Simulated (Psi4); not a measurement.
**InHClF (SMILES [F][InH][Cl]): PBE0/def2-SVP (Cholesky decomposition, core potential, cholesky tolerance 1e-05, sweep point 7)**

What is the vertical electron affinity of InHClF at PBE0/def2-SVP (Cholesky decomposition, core potential, cholesky tolerance 1e-05, sweep point 7)? 

Program for the calculation: Psi4 1.11.

2 further runs of the same task are left out: 2 set aside as unsound or not needed.

**1. The molecule**

The species is InHClF (4 atoms), meant as a singlet with charge 0. As SMILES, `[F][InH][Cl]`. The coordinates come from a PBE0-D4/def2-TZVP relaxation.

Bond lengths: F1–In2 1.939 Å, In2–Cl3 2.305 Å, In2–H4 1.688 Å. Angles: F1–In2–Cl3 109.3°, F1–In2–H4 121.8°, Cl3–In2–H4 128.9°.

**2. A single-point energy at PBE0/def2-SVP (Cholesky decomposition, core potential, cholesky tolerance 1e-05, sweep point 7)**

clfhin.inp

```
memory 1600 MB

molecule system {
  0 1
  F     -1.569200    -0.190500     0.987800
  In    -0.021100     0.130300    -0.135600
  Cl     1.671100    -1.313100     0.468200
  H     -0.025300     1.312800    -1.340700
  symmetry c1
}

set globals {
  basis def2-SVP
  reference rks
  puream true
  scf_type cd
  dft_radial_points 99
  dft_spherical_points 590
  cholesky_tolerance 1e-05
}

energy_value, wavefunction = energy("pbe0", return_wfn=True)
print_variables()
```

Command:

```bash
$ psi4 -n 1 clfhin.inp clfhin.out
```

clfhin.out:

```text
Psi4 1.11 release

   => Loading Basis Set <=

    Name: DEF2-SVP
    Role: ORBITAL
    Keyword: BASIS

    !!!  WARNING: ECP capability is in beta. Please check occupations closely.  !!!

         ---------------------------------------------------------
                                   SCF
                              RKS Reference
                        1 Threads,   1525 MiB Core
         ---------------------------------------------------------

  ==> Geometry <==

    Molecular point group: c1
    Full point group: C1

    Geometry (in Angstrom), charge = 0, multiplicity = 1:

       Center              X                  Y                   Z               Mass
    ------------   -----------------  -----------------  -----------------  -----------------
         F           -1.723275500061     0.005179018875     0.880624381993    18.998403162730
         IN          -0.175175500061     0.325979018875    -0.242775618007   114.903878776000
         CL           1.517024499939    -1.117420981125     0.361024381993    34.968852682000
         H           -0.179375500061     1.508479018875    -1.447875618007     1.007825032230

  Running in c1 symmetry.

  Rotational constants: A =      0.34406  B =      0.09481  C =      0.07433 [cm^-1]
  Rotational constants: A =  10314.67505  B =   2842.39148  C =   2228.33444 [MHz]
  Nuclear repulsion =  167.456036724742745

  Charge       = 0
  Multiplicity = 1
  Electrons    = 48
  Nalpha       = 24
  Nbeta        = 24

  ==> Algorithm <==

  SCF Algorithm Type is CD.
  DIIS enabled.
  MOM disabled.
  Fractional occupation disabled.
  Guess Type is SAD.
  Energy threshold   = 1.00e-06
  Density threshold  = 1.00e-06
  Integral threshold = 1.00e-12

  ==> Primary Basis <==

  Basis Set: DEF2-SVP
    Blend: DEF2-SVP
    Number of shells: 27
    Number of basis functions: 63
    Number of Cartesian functions: 67
    Spherical Harmonics?: true
    Max angular momentum: 2

  Core potential: DEF2-SVP
    Number of shells: 4
    Number of ECP primitives: 18
    Number of ECP core electrons: 28
    Max angular momentum: 3

  ==> DFT Potential <==

   => LibXC <=

    Version 7.1.2

   => Composite Functional: PBE0 <=

    PBE0 Hyb-GGA Exchange-Correlation Functional

    Deriv               =              1
    GGA                 =           TRUE
    Meta                =          FALSE

    Exchange Hybrid     =           TRUE
    MP2 Hybrid          =          FALSE

   => Exchange Functionals <=

    0.7500   Perdew, Burke & Ernzerhof

   => Exact (HF) Exchange <=

    0.2500               HF

   => Correlation Functionals <=

    1.0000   Perdew, Burke & Ernzerhof

   => LibXC Density Thresholds  <==

    XC_HYB_GGA_XC_PBEH:  1.00E-15

   => Molecular Quadrature <=

    Radial Scheme          =       TREUTLER
    Pruning Scheme         =           NONE
    Nuclear Scheme         =       TREUTLER

    Blocking Scheme        =         OCTREE
    BS radius alpha        =              1
    Pruning alpha          =              1
    Radial Points          =             99
    Spherical Points       =            590
    Total Points           =         222615
    Total Blocks           =           1694
    Max Points             =            256
    Max Functions          =             62
    Weights Tolerance      =       1.00E-15

  ==> Integral Setup <==

  ==> CDJK: Cholesky-decomposed J/K Matrices <==

    J tasked:                     Yes
    K tasked:                     Yes
    wK tasked:                     No
    Integrals threads:              1
    Memory [MiB]:                 837
    Algorithm:                   Core
    Integral Cache:              NONE
    Schwarz Cutoff:             1E-12
    Cholesky tolerance:      1.00E-05
    No. Cholesky vectors:         382

  Cached 100.0% of DFT collocation blocks in 0.300 [GiB].

  Minimum eigenvalue in the overlap matrix is 3.0661276699E-02.
  Reciprocal condition number of the overlap matrix is 8.7551042350E-03.
    Using symmetric orthogonalization.

  ==> Pre-Iterations <==

  SCF Guess: Superposition of Atomic Densities via on-the-fly atomic UHF (no occupation information).

   -------------------------
    Irrep   Nso     Nmo
   -------------------------
     A         63      63
   -------------------------
    Total      63      63
   -------------------------

  ==> Iterations <==

                        Total Energy        Delta E     RMS |[F,P]|

   @RKS iter SAD:  -749.09374311375041   -7.49094e+02   0.00000e+00
   @RKS iter   1:  -750.24828829492799   -1.15455e+00   8.63036e-03 DIIS/ADIIS
   @RKS iter   2:  -749.91619329708305    3.32095e-01   1.75468e-02 DIIS/ADIIS
   @RKS iter   3:  -750.35665623566570   -4.40463e-01   1.86280e-03 DIIS/ADIIS
   @RKS iter   4:  -750.36275325844986   -6.09702e-03   5.00992e-04 DIIS/ADIIS
   @RKS iter   5:  -750.36319528462548   -4.42026e-04   1.78011e-04 DIIS/ADIIS
   @RKS iter   6:  -750.36326426236633   -6.89777e-05   4.06885e-05 DIIS
   @RKS iter   7:  -750.36326730670919   -3.04434e-06   7.04237e-06 DIIS
   @RKS iter   8:  -750.36326743192876   -1.25220e-07   7.62342e-07 DIIS
  Energy and wave function converged.

  ==> Post-Iterations <==

   Electrons on quadrature grid:
      Ntotal   =   48.0000054697 ; deviation = 5.470e-06

    Orbital Energies [Eh]
    ---------------------

    Doubly Occupied:

       1A   -101.669931     2A    -24.708028     3A     -9.520740
       4A     -7.259484     5A     -7.253981     6A     -7.253179
       7A     -4.762968     8A     -3.164698     9A     -3.156030
      10A     -3.153504    11A     -1.111625    12A     -0.862017
      13A     -0.832694    14A     -0.831764    15A     -0.829279
      16A     -0.823300    17A     -0.788906    18A     -0.472462
      19A     -0.391089    20A     -0.385351    21A     -0.377407
      22A     -0.350289    23A     -0.335771    24A     -0.327059

    Virtual:

      25A     -0.062273    26A     -0.058581    27A      0.017222
      28A      0.092556    29A      0.130798    30A      0.163823
      31A      0.185823    32A      0.221453    33A      0.307022
      34A      0.350512    35A      0.394822    36A      0.416022
      37A      0.473573    38A      0.639414    39A      0.668181
      40A      0.799164    41A      0.802511    42A      0.821438
      43A      0.851657    44A      0.863590    45A      0.974912
      46A      0.997697    47A      1.235258    48A      1.292189
      49A      1.295504    50A      1.361296    51A      1.496601
      52A      1.562275    53A      1.741607    54A      1.852469
      55A      3.142430    56A      3.144641    57A      3.149647
      58A      3.168985    59A      3.209887    60A     15.861879
      61A     16.422050    62A     16.722203    63A     61.120954

    Final Occupation by Irrep:
              A
    DOCC [    24 ]
    NA   [    24 ]
    NB   [    24 ]

  @RKS Final Energy:  -750.36326743192876

   => Energetics <=

    Nuclear Repulsion Energy =            167.4560367247427450
    One-Electron Energy =               -1444.6488256881107191
    Two-Electron Energy =                 569.0138144541220981
    DFT Exchange-Correlation Energy =     -42.1842929226828574
    Empirical Dispersion Energy =           0.0000000000000000
    VV10 Nonlocal Energy =                  0.0000000000000000
    Total Energy =                       -750.3632674319287617

Computation Completed

Properties will be evaluated at   0.000000,   0.000000,   0.000000 [a0]

Properties computed using the SCF density matrix

 Multipole Moments:

 ------------------------------------------------------------------------------------
     Multipole            Electronic (a.u.)      Nuclear  (a.u.)        Total (a.u.)
 ------------------------------------------------------------------------------------

 L = 1.  Multiply by 2.5417464519 to convert [e a0] to [Debye]
 Dipole X            :        -11.9110332           12.1355868            0.2245536
 Dipole Y            :         20.7655126          -20.0226066            0.7429061
 Dipole Z            :        -15.0788227           14.2048263           -0.8739965
 Magnitude           :                                                    1.1688471

 ------------------------------------------------------------------------------------

	total time  =          3 seconds =       0.05 minutes

  Variable Map:
  ----------------------------------------------------------------------------
  "CURRENT ENERGY"              =>    -750.363267431929
  "CURRENT REFERENCE ENERGY"    =>    -750.363267431929
  "DD SOLVATION ENERGY"         =>       0.000000000000
  "DFT FUNCTIONAL TOTAL ENERGY" =>    -750.363267431929
  "DFT TOTAL ENERGY"            =>    -750.363267431929
  "DFT VV10 ENERGY"             =>       0.000000000000
  "DFT XC ENERGY"               =>     -42.184292922683
  "GRID ELECTRONS ALPHA"        =>      24.000002734869
  "GRID ELECTRONS BETA"         =>      24.000002734869
  "GRID ELECTRONS TOTAL"        =>      48.000005469737
  "NUCLEAR REPULSION ENERGY"    =>     167.456036724743
  "ONE-ELECTRON ENERGY"         =>   -1444.648825688111
  "PCM POLARIZATION ENERGY"     =>       0.000000000000
  "PE ENERGY"                   =>       0.000000000000
  "SCF ITERATION ENERGY"        =>    -750.363267431929
  "SCF ITERATIONS"              =>       8.000000000000
  "SCF TOTAL ENERGY"            =>    -750.363267431929
  "TWO-ELECTRON ENERGY"         =>     569.013814454122
  "XC GRID RADIAL POINTS"       =>      99.000000000000
  "XC GRID SPHERICAL POINTS"    =>     590.000000000000
  "XC GRID TOTAL POINTS"        =>  222615.000000000000

  Array Variable Map:
  ----------------------------------------------------------------------------
  "CURRENT DIPOLE"              =>       0.224553619520 ... -0.873996486222 1 by 3
  "SCF DIPOLE"                  =>       0.224553619520 ... -0.873996486222 1 by 3
  "SCF TOTAL ENERGIES"          =>    -749.093743113750 ... -750.363267431929 1 by 9

    Psi4 run time: 0:00:03.13
```

Run time: 3.9 s. Hardware: 1 thread of AMD EPYC 9R45 (Zen 5), shared host; peak memory 0.54 GiB.

(Part 1 of 2 ends here.)
